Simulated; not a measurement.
# Cd2C3: one candidate structure, part 2 of 2

Where does Cd2C3 go from the start given, Mg3P2 type (Pn-3m, No. 224)?

DFT PBE, scalar-relativistic, plane waves, PAW.

## (4) Full relaxation (candidate A)

input.yaml reads:

```yaml
crystal:
  lattice:
    - [5.250858884, 0.0, 0.0]
    - [0.0, 5.250858884, 0.0]
    - [0.0, 0.0, 5.250858884]
  atoms:
    - { symbol: Cd, position: [0.25, 0.25, 0.25] }
    - { symbol: Cd, position: [0.25, 0.75, 0.75] }
    - { symbol: Cd, position: [0.75, 0.75, 0.25] }
    - { symbol: Cd, position: [0.75, 0.25, 0.75] }
    - { symbol: C, position: [0.0, 0.5, 0.5] }
    - { symbol: C, position: [0.0, 0.5, 0.0] }
    - { symbol: C, position: [0.5, 0.0, 0.5] }
    - { symbol: C, position: [0.0, 0.0, 0.5] }
    - { symbol: C, position: [0.5, 0.0, 0.0] }
    - { symbol: C, position: [0.5, 0.5, 0.0] }
basis:
  ecutwfc: 420
kpoints:
  mp_grid: { grid: [8, 8, 8] }
hamiltonian:
  xc: pbe
scf:
  occupations: { method: gaussian, width: 0.1 }
output:
  forces: true
  stress: true
  eigenvalues: true
relax:
  adjacent_minimum: "off"
  f_tol: 0.01
  max_steps: 80
  cell: { stress_tol: 0.05 }
```

Command:

```
> dft run input.yaml --threads 1 --pin off --max-ram 2560MiB --backend cpu --events-out ev --progress --plain --runs-dir out
```

The log of the run, shortened:

```text
Warning: RAYON_NUM_THREADS=1 ignored (pool sized by the plan → 1); use --threads N
[...]
Pseudopotentials: kind: paw
Pseudopotential: Cd, paw, valence charge 20, recommended cutoff 420 eV (normal), Cd.paw
Pseudopotential: C, paw, valence charge 4, recommended cutoff 420 eV (normal), C.paw
Functional definition: PBE
[...]
Crystal: 10 atoms, lattice volume = 144.774 Å³
Basis set: ecut = 420 eV, 2801 PW (Γ), exchange–correlation on 72×72×72 points (8 copies of the dense FFT grid, shifted against one another)
Bands: 63, of which v1, the nominal top of the filled ones, is band 52 counted from 1 (51 counted from 0)
Symmetry: 48 space group operations
Space group: Pn-3m (ITA 224), of the structure as read, at distance tolerance 5.3e-5 Å
k-points: 35 of 512
[...]
SCF iter   1: F=—  HF=-34498.639352 eV  |F-HF|=—  |Δ(HF+E_count)|=         —  Δρ=3.03e-3  dr2=1.41e-2  ethr=1.77e-3  ⟨swp⟩=6.2  Hψ=7569  notcnv=0  defer=3
[...]
  F+E_penalty+E_count = -34498.64127801 eV   max|allowed force component| = 1.039e-16 eV/Å   (the final SCF, on the basis selected at the relaxed cell)
  cell:  # Å, volume = 144.8484 Å³
    - [5.251756769878766, -2.4074124304840445e-35, -8.024708101613482e-36]
    - [-3.209883240645393e-35, 5.251756769878766, 8.024708101613482e-36]
    - [0.0, 8.024708101613482e-36, 5.251756769878766]
  atoms:
    - { symbol: Cd, position: [0.25, 0.25, 0.25] }
    - { symbol: Cd, position: [0.25, 0.7500000000000001, 0.7500000000000001] }
    - { symbol: Cd, position: [0.7500000000000001, 0.7500000000000001, 0.25] }
    - { symbol: Cd, position: [0.7500000000000001, 0.25, 0.7500000000000001] }
    - { symbol: C, position: [3.629631296968598e-37, 0.5, 0.5] }
    - { symbol: C, position: [-7.83236227240593e-37, 0.5, 4.298247588515448e-36] }
    - { symbol: C, position: [0.5, -4.3364542337466974e-36, 0.5] }
    - { symbol: C, position: [-4.966863880062299e-37, 4.833140621752926e-36, 0.5] }
    - { symbol: C, position: [0.5, 4.8331406217529246e-36, -4.871347266984176e-36] }
    - { symbol: C, position: [0.5, 0.5, 1.623782422328058e-36] }
```

Wall time 51 s (1 thread of Arm Neoverse V2, shared host); peak memory 0.51 GiB.

Relaxation path:

| step | E - E(step 1) (eV/cell) | largest force component (eV/Å) | pressure (GPa) | volume (Å³) |
| --- | --- | --- | --- | --- |
| 1 | 0.0000 | 0.0000 | 0.06 | 144.77 |
| 2 | 0.0001 | 0.0000 | 0.00 | 144.85 |
| 3 | 0.0001 | 0.0000 | 0.00 | 144.85 |

Step 1 is the start. Step 3 repeats the geometry before it on a plane-wave basis chosen anew for that cell, so its energy need not be comparable with the rows above.

|  | before | after | change |
| --- | --- | --- | --- |
| a (Å) | 5.251 | 5.252 | 0.0 % |
| b (Å) | 5.251 | 5.252 | 0.0 % |
| c (Å) | 5.251 | 5.252 | 0.0 % |
| volume (Å³/atom) | 14.48 | 14.48 | +0.1 % |
| shortest distance (Å) | 2.274 | 2.274 | 0.0 % |
| space group (0.01 Å) | Pn-3m | Pn-3m | same |

Forces and stress were held to the start's 48 operations: a distortion of lower symmetry was not tested.

## (5) Ranking

What follows sums up all 2 parts.

Formation energies count from the elements, computed with the same settings in runs not shown here.

Rows marked E are candidates relaxed earlier by the same steps.

| candidate | start | space group at the end | atoms | volume (Å³/atom) | energy above the lowest (meV/atom) | gap on the mesh (eV) | formation energy (eV/atom) |
| --- | --- | --- | --- | --- | --- | --- | --- |
| E1 | tetradymite type (R-3m, No. 166) | R-3m | 5 | 16.55 | 0.0 | 0.00 | +1.278 |
| A | Mg3P2 type (Pn-3m, No. 224) | Pn-3m | 10 | 14.48 | 1205.8 | 0.00 | +2.484 |

**Reading.** The lowest is E1, in R-3m; A follows 1206 meV/atom higher. The ranking holds among these candidates alone. The lowest formation energy here, +1.28 eV/atom, is positive, so the elements lie lower than the structures tried; another structure of the compound can lie lower.
